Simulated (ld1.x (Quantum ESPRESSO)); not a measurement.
# Pt: generating and testing a PAW potential, part 2 of 2

Task: generate the file, and judge it by its errors in other configurations, its logarithmic derivatives, its ghosts and its cutoff.

ld1.x (Quantum ESPRESSO) 7.5; PBEsol, scalar-relativistic. The steps go on from the part before.

## Step 3: Configuration tests

Contents of Pt.test.in:

```
 &input
   title='Pt', zed=78., rel=1, dft='PBESOL', iswitch=2,
   config='[Xe] 4f14 5d9 6s1 6p0'
 /
 &test
   file_pseudo='Pt.UPF', nconf=8,
   configts(1)='5s2 5p6 5d9 6s1 6p0',
   configts(2)='5s2 5p6 5d9 6s0 6p0',
   configts(3)='5s2 5p6 5d8 6s0 6p0',
   configts(4)='5s2 5p6 5d7 6s0 6p0',
   configts(5)='5s1 5p6 5d9 6s1 6p0',
   configts(6)='5s2 5p6 5d9 6s0 6p1',
   configts(7)='5s2 5p6 5d8 6s1 6p0',
   configts(8)='5s2 5p6 5d8 6s1 6p1'
 /
```

On the command line:

```
$ ld1.x < Pt.test.in > Pt.test.out
```

Pt.test.out, the pseudopotential blocks:

```text
     ---------------------- Testing the pseudopotential ----------------------

     Pt
     scalar relativistic calculation

     atomic number is 78.00   valence charge is 18.00
     dft =SLA  PW   PSX  PSC   lsd =0 sic =0 latt =0  beta=0.20 tr2=1.0E-14
     mesh =1277 r(mesh) =  98.81913 xmin = -7.00 dx = 0.01250

     n l     nl             e AE (Ry)        e PS (Ry)    De AE-PS (Ry)
     1 0     5S   1( 2.00)       -7.48810       -7.48804       -0.00006
     2 1     5P   1( 6.00)       -4.11890       -4.11887       -0.00002
     3 2     5D   1( 9.00)       -0.45326       -0.45324       -0.00002
     2 0     6S   1( 1.00)       -0.41873       -0.41872       -0.00001
     3 1     6P   1( 0.00)       -0.05721       -0.05722        0.00001

     eps = 8.5E-15  iter =  9

     Etot =  -36816.733069 Ry,  -18408.366535 Ha, -500917.171929 eV
     Etotps =  -906.062729 Ry,    -453.031365 Ha,  -12327.611443 eV

     Ekin =     413.372104 Ry,     206.686052 Ha,    5624.213990 eV
     Encl =    -824.956822 Ry,    -412.478411 Ha,  -11224.109353 eV
     Ehrt =     203.591745 Ry,     101.795872 Ha,    2770.006800 eV
     Ecxc =    -698.069756 Ry,    -349.034878 Ha,   -9497.722880 eV
     (Ecc =     -82.952817 Ry,     -41.476408 Ha,   -1128.630567 eV)

     ---------------------- End of pseudopotential test ----------------------

     ---------------------- Testing the pseudopotential ----------------------

     Pt
     scalar relativistic calculation

     atomic number is 78.00   valence charge is 18.00
     dft =SLA  PW   PSX  PSC   lsd =0 sic =0 latt =0  beta=0.20 tr2=1.0E-14
     mesh =1277 r(mesh) =  98.81913 xmin = -7.00 dx = 0.01250

     n l     nl             e AE (Ry)        e PS (Ry)    De AE-PS (Ry)
     1 0     5S   1( 2.00)       -8.09337       -8.09289       -0.00048
     2 1     5P   1( 6.00)       -4.72801       -4.72769       -0.00032
     3 2     5D   1( 9.00)       -1.05345       -1.05337       -0.00008
     2 0     6S   1( 0.00)       -0.94766       -0.94773        0.00007
     3 1     6P   1( 0.00)       -0.48245       -0.48246        0.00001

     eps = 2.3E-15  iter = 15

     Etot =  -36816.055030 Ry,  -18408.027515 Ha, -500907.946740 eV
     Etotps =  -905.384413 Ry,    -452.692206 Ha,  -12318.382480 eV
     dEtot_ae =       0.678039 Ry
     dEtot_ps =       0.678316 Ry,   Delta E=      -0.000277 Ry

     Ekin =     412.752519 Ry,     206.376259 Ha,    5615.784107 eV
     Encl =    -813.392601 Ry,    -406.696300 Ha,  -11066.770116 eV
     Ehrt =     192.946430 Ry,      96.473215 Ha,    2625.169922 eV
     Ecxc =    -697.690761 Ry,    -348.845381 Ha,   -9492.566393 eV
     (Ecc =     -82.952817 Ry,     -41.476408 Ha,   -1128.630567 eV)

     ---------------------- End of pseudopotential test ----------------------

     ---------------------- Testing the pseudopotential ----------------------

     Pt
     scalar relativistic calculation

     atomic number is 78.00   valence charge is 18.00
     dft =SLA  PW   PSX  PSC   lsd =0 sic =0 latt =0  beta=0.20 tr2=1.0E-14
     mesh =1277 r(mesh) =  98.81913 xmin = -7.00 dx = 0.01250

     n l     nl             e AE (Ry)        e PS (Ry)    De AE-PS (Ry)
     1 0     5S   1( 2.00)       -9.02774       -9.02791        0.00017
     2 1     5P   1( 6.00)       -5.64983       -5.64978       -0.00004
     3 2     5D   1( 8.00)       -1.90428       -1.90397       -0.00031
     2 0     6S   1( 0.00)       -1.62648       -1.62631       -0.00016
     3 1     6P   1( 0.00)       -1.04624       -1.04611       -0.00013

     eps = 7.6E-15  iter = 23

     Etot =  -36814.585326 Ry,  -18407.292663 Ha, -500887.950396 eV
     Etotps =  -903.914756 Ry,    -451.957378 Ha,  -12298.386776 eV
     dEtot_ae =       2.147743 Ry
     dEtot_ps =       2.147973 Ry,   Delta E=      -0.000230 Ry

     Ekin =     411.184346 Ry,     205.592173 Ha,    5594.448024 eV
     Encl =    -796.326746 Ry,    -398.163373 Ha,  -10834.577335 eV
     Ehrt =     178.053902 Ry,      89.026951 Ha,    2422.546743 eV
     Ecxc =    -696.826257 Ry,    -348.413128 Ha,   -9480.804208 eV
     (Ecc =     -82.952817 Ry,     -41.476408 Ha,   -1128.630567 eV)

     ---------------------- End of pseudopotential test ----------------------

     ---------------------- Testing the pseudopotential ----------------------

     Pt
     scalar relativistic calculation

     atomic number is 78.00   valence charge is 18.00
     dft =SLA  PW   PSX  PSC   lsd =0 sic =0 latt =0  beta=0.20 tr2=1.0E-14
     mesh =1277 r(mesh) =  98.81913 xmin = -7.00 dx = 0.01250

     n l     nl             e AE (Ry)        e PS (Ry)    De AE-PS (Ry)
     1 0     5S   1( 2.00)      -10.07629      -10.07859        0.00230
     2 1     5P   1( 6.00)       -6.67916       -6.68046        0.00130
     3 2     5D   1( 7.00)       -2.85146       -2.85153        0.00007
     2 0     6S   1( 0.00)       -2.37619       -2.37545       -0.00074
     3 1     6P   1( 0.00)       -1.69056       -1.69020       -0.00037

     eps = 6.6E-15  iter = 20

     Etot =  -36812.215138 Ry,  -18406.107569 Ha, -500855.702347 eV
     Etotps =  -901.544279 Ry,    -450.772139 Ha,  -12266.134795 eV
     dEtot_ae =       4.517931 Ry
     dEtot_ps =       4.518450 Ry,   Delta E=      -0.000519 Ry

     Ekin =     408.294314 Ry,     204.147157 Ha,    5555.127147 eV
     Encl =    -776.408416 Ry,    -388.204208 Ha,  -10563.574651 eV
     Ehrt =     162.359637 Ry,      81.179818 Ha,    2209.015392 eV
     Ecxc =    -695.789814 Ry,    -347.894907 Ha,   -9466.702682 eV
     (Ecc =     -82.952817 Ry,     -41.476408 Ha,   -1128.630567 eV)

     ---------------------- End of pseudopotential test ----------------------

     ---------------------- Testing the pseudopotential ----------------------

     Pt
     scalar relativistic calculation

     atomic number is 78.00   valence charge is 18.00
     dft =SLA  PW   PSX  PSC   lsd =0 sic =0 latt =0  beta=0.20 tr2=1.0E-14
     mesh =1277 r(mesh) =  98.81913 xmin = -7.00 dx = 0.01250

     n l     nl             e AE (Ry)        e PS (Ry)    De AE-PS (Ry)
     1 0     5S   1( 1.00)       -8.51395       -8.52002        0.00607  !
     2 1     5P   1( 6.00)       -5.09698       -5.10086        0.00388
     3 2     5D   1( 9.00)       -1.29553       -1.29661        0.00108
     2 0     6S   1( 1.00)       -1.04278       -1.04224       -0.00054
     3 1     6P   1( 0.00)       -0.53548       -0.53514       -0.00034

     eps = 7.1E-15  iter = 14

     Etot =  -36808.753551 Ry,  -18404.376775 Ha, -500808.605048 eV
     Etotps =  -898.074116 Ry,    -449.037058 Ha,  -12218.920825 eV
     dEtot_ae =       7.979519 Ry
     dEtot_ps =       7.988613 Ry,   Delta E=      -0.009095 Ry

     Ekin =     400.321260 Ry,     200.160630 Ha,    5446.648220 eV
     Encl =    -789.380755 Ry,    -394.690377 Ha,  -10740.072306 eV
     Ehrt =     187.732811 Ry,      93.866405 Ha,    2554.235010 eV
     Ecxc =    -696.747432 Ry,    -348.373716 Ha,   -9479.731749 eV
     (Ecc =     -82.952817 Ry,     -41.476408 Ha,   -1128.630567 eV)

     ---------------------- End of pseudopotential test ----------------------

     ---------------------- Testing the pseudopotential ----------------------

     Pt
     scalar relativistic calculation

     atomic number is 78.00   valence charge is 18.00
     dft =SLA  PW   PSX  PSC   lsd =0 sic =0 latt =0  beta=0.20 tr2=1.0E-14
     mesh =1277 r(mesh) =  98.81913 xmin = -7.00 dx = 0.01250

     n l     nl             e AE (Ry)        e PS (Ry)    De AE-PS (Ry)
     1 0     5S   1( 2.00)       -7.63916       -7.63900       -0.00016
     2 1     5P   1( 6.00)       -4.27179       -4.27164       -0.00015
     3 2     5D   1( 9.00)       -0.59831       -0.59827       -0.00004
     2 0     6S   1( 0.00)       -0.52718       -0.52725        0.00007
     3 1     6P   1( 1.00)       -0.13406       -0.13406       -0.00000

     eps = 8.1E-16  iter = 16

     Etot =  -36816.355703 Ry,  -18408.177852 Ha, -500912.037607 eV
     Etotps =  -905.685235 Ry,    -452.842617 Ha,  -12322.475372 eV
     dEtot_ae =       0.377366 Ry
     dEtot_ps =       0.377494 Ry,   Delta E=      -0.000129 Ry

     Ekin =     413.040001 Ry,     206.520001 Ha,    5619.695503 eV
     Encl =    -821.739800 Ry,    -410.869900 Ha,  -11180.339543 eV
     Ehrt =     200.923265 Ry,     100.461633 Ha,    2733.700288 eV
     Ecxc =    -697.908701 Ry,    -348.954351 Ha,   -9495.531620 eV
     (Ecc =     -82.952817 Ry,     -41.476408 Ha,   -1128.630567 eV)

     ---------------------- End of pseudopotential test ----------------------

     ---------------------- Testing the pseudopotential ----------------------

     Pt
     scalar relativistic calculation

     atomic number is 78.00   valence charge is 18.00
     dft =SLA  PW   PSX  PSC   lsd =0 sic =0 latt =0  beta=0.20 tr2=1.0E-14
     mesh =1277 r(mesh) =  98.81913 xmin = -7.00 dx = 0.01250

     n l     nl             e AE (Ry)        e PS (Ry)    De AE-PS (Ry)
     1 0     5S   1( 2.00)       -8.32069       -8.32126        0.00057
     2 1     5P   1( 6.00)       -4.94168       -4.94192        0.00024
     3 2     5D   1( 8.00)       -1.21561       -1.21551       -0.00010
     2 0     6S   1( 1.00)       -1.03006       -1.02996       -0.00010
     3 1     6P   1( 0.00)       -0.53278       -0.53272       -0.00006

     eps = 2.4E-15  iter = 18

     Etot =  -36815.909838 Ry,  -18407.954919 Ha, -500905.971306 eV
     Etotps =  -905.239593 Ry,    -452.619796 Ha,  -12316.412105 eV
     dEtot_ae =       0.823231 Ry
     dEtot_ps =       0.823136 Ry,   Delta E=       0.000094 Ry

     Ekin =     412.560816 Ry,     206.280408 Ha,    5613.175858 eV
     Encl =    -810.158465 Ry,    -405.079232 Ha,  -11022.767452 eV
     Ehrt =     189.668132 Ry,      94.834066 Ha,    2580.566404 eV
     Ecxc =    -697.310077 Ry,    -348.655038 Ha,   -9487.386915 eV
     (Ecc =     -82.952817 Ry,     -41.476408 Ha,   -1128.630567 eV)

     ---------------------- End of pseudopotential test ----------------------

     ---------------------- Testing the pseudopotential ----------------------

     Pt
     scalar relativistic calculation

     atomic number is 78.00   valence charge is 18.00
     dft =SLA  PW   PSX  PSC   lsd =0 sic =0 latt =0  beta=0.20 tr2=1.0E-14
     mesh =1277 r(mesh) =  98.81913 xmin = -7.00 dx = 0.01250

     n l     nl             e AE (Ry)        e PS (Ry)    De AE-PS (Ry)
     1 0     5S   1( 2.00)       -7.83753       -7.83848        0.00095
     2 1     5P   1( 6.00)       -4.45714       -4.45759        0.00045
     3 2     5D   1( 8.00)       -0.73308       -0.73308        0.00000
     2 0     6S   1( 1.00)       -0.58353       -0.58348       -0.00005
     3 1     6P   1( 1.00)       -0.15401       -0.15398       -0.00003

     eps = 4.1E-15  iter = 18

     Etot =  -36816.245953 Ry,  -18408.122977 Ha, -500910.544378 eV
     Etotps =  -905.575813 Ry,    -452.787906 Ha,  -12320.986605 eV
     dEtot_ae =       0.487116 Ry
     dEtot_ps =       0.486917 Ry,   Delta E=       0.000199 Ry

     Ekin =     412.900657 Ry,     206.450329 Ha,    5617.799635 eV
     Encl =    -819.011531 Ry,    -409.505765 Ha,  -11143.219555 eV
     Ehrt =     198.114823 Ry,      99.057412 Ha,    2695.489488 eV
     Ecxc =    -697.579762 Ry,    -348.789881 Ha,   -9491.056173 eV
     (Ecc =     -82.952817 Ry,     -41.476408 Ha,   -1128.630567 eV)

     ---------------------- End of pseudopotential test ----------------------
```

Energies count from the reference configuration 5s2 5p6 5d9 6s1 6p0; the error is all-electron less pseudo.

```csv
valence configuration,charge,ΔE all-electron (eV),error AE − PS (meV)
5s2 5p6 5d9 6s0 6p0,+1,9.225,-3.8
5s2 5p6 5d8 6s0 6p0,+2,29.222,-3.1
5s2 5p6 5d7 6s0 6p0,+3,61.470,-7.1
5s1 5p6 5d9 6s1 6p0,+1,108.567,-124
5s2 5p6 5d9 6s0 6p1,0,5.134,-1.8
5s2 5p6 5d8 6s1 6p0,+1,11.201,+1.3
5s2 5p6 5d8 6s1 6p1,0,6.628,+2.7
```

## Step 4: Logarithmic derivatives

Taken from the files of the generation run. The phase is arctan(r·u′/u) with u = r·R, unwrapped, with energies in Ry. A pole is an energy at which the radial function vanishes at the test radius. The pseudo phase is shifted by a multiple of π to meet the all-electron one at the reference energy. Levels narrower than the energy grid can be missing from the poles. Left out: s, p, where the overlap operator is not positive , so their phases aren't trusted. The last column is the largest difference on the grid between −1 and +1 Ry.

| channel | radius (bohr) | reference (Ry) | poles AE | poles PS | window around the reference with phases within 0.05 rad (Ry) | largest difference near zero (rad) |
| --- | --- | --- | --- | --- | --- | --- |
| d | 2.25 | -0.45 | 0.35 | 0.34 | the whole range | 0.003 |

Phases (rad) along the scan:

```tsv
E (Ry)	d AE	d PS
-9.00	1.421	1.421
-8.52	1.417	1.417
-8.04	1.412	1.412
-7.56	1.407	1.407
-7.08	1.401	1.401
-6.60	1.395	1.394
-6.12	1.388	1.387
-5.64	1.379	1.379
-5.16	1.370	1.369
-4.68	1.358	1.357
-4.20	1.345	1.344
-3.72	1.328	1.326
-3.24	1.306	1.304
-2.76	1.275	1.274
-2.28	1.230	1.228
-1.80	1.151	1.149
-1.32	0.974	0.971
-0.84	0.267	0.264
-0.36	-1.142	-1.142
0.12	-1.499	-1.500
0.60	-1.628	-1.629
1.08	-1.706	-1.707
1.56	-1.770	-1.771
2.04	-1.836	-1.838
2.52	-1.919	-1.921
3.00	-2.041	-2.042
3.48	-2.253	-2.254
3.96	-2.686	-2.686
4.44	-3.425	-3.428
4.92	-3.995	-4.004
```

## Step 5: Cutoff and ghost test in a Bessel basis

This step uses the generator's waves and projectors in a separate script. Basis: spherical Bessel functions vanishing at 20 bohr, q² up to the cutoff; potential fixed at the reference.

No cutoffs are read. The overlap operator is not positive in s, p (lowest eigenvalue -1.644), so the test is not defined there. The ghost test is not conclusive.

## Step 6: Results

What follows sums up all 2 parts.

| quantity | value |
| --- | --- |
| cutoffs | not determined |
| bound ghosts | not determined |
| largest test error (AE − PS) | -124 meV, for 5s1 5p6 5d9 6s1 6p0 |
| largest phase difference near zero energy, channels read | 0.003 rad |
| lowest eigenvalue of the overlap (Bessel basis) | -1.644 (s) |

What this shows: The overlap operator is not positive definite in s, p, so a plane-wave run would break down once the basis is large enough. By total energies transferability is fair for so large an energy: the largest error is 124 meV on 108.6 eV, for 5s1 5p6 5d9 6s1 6p0. That test lies far up in energy; among those under 40 eV, nearer to bonding, the largest error is 3.8 meV. No cutoffs are read. Ghosts could not be judged. Near zero energy the phases of the channels with partial waves that could be evaluated agree within 0.003 rad. 

Cost: the calculation behind this took 3 s of wall time on one thread of Arm Neoverse V1. The machine was shared, so the time is rough.
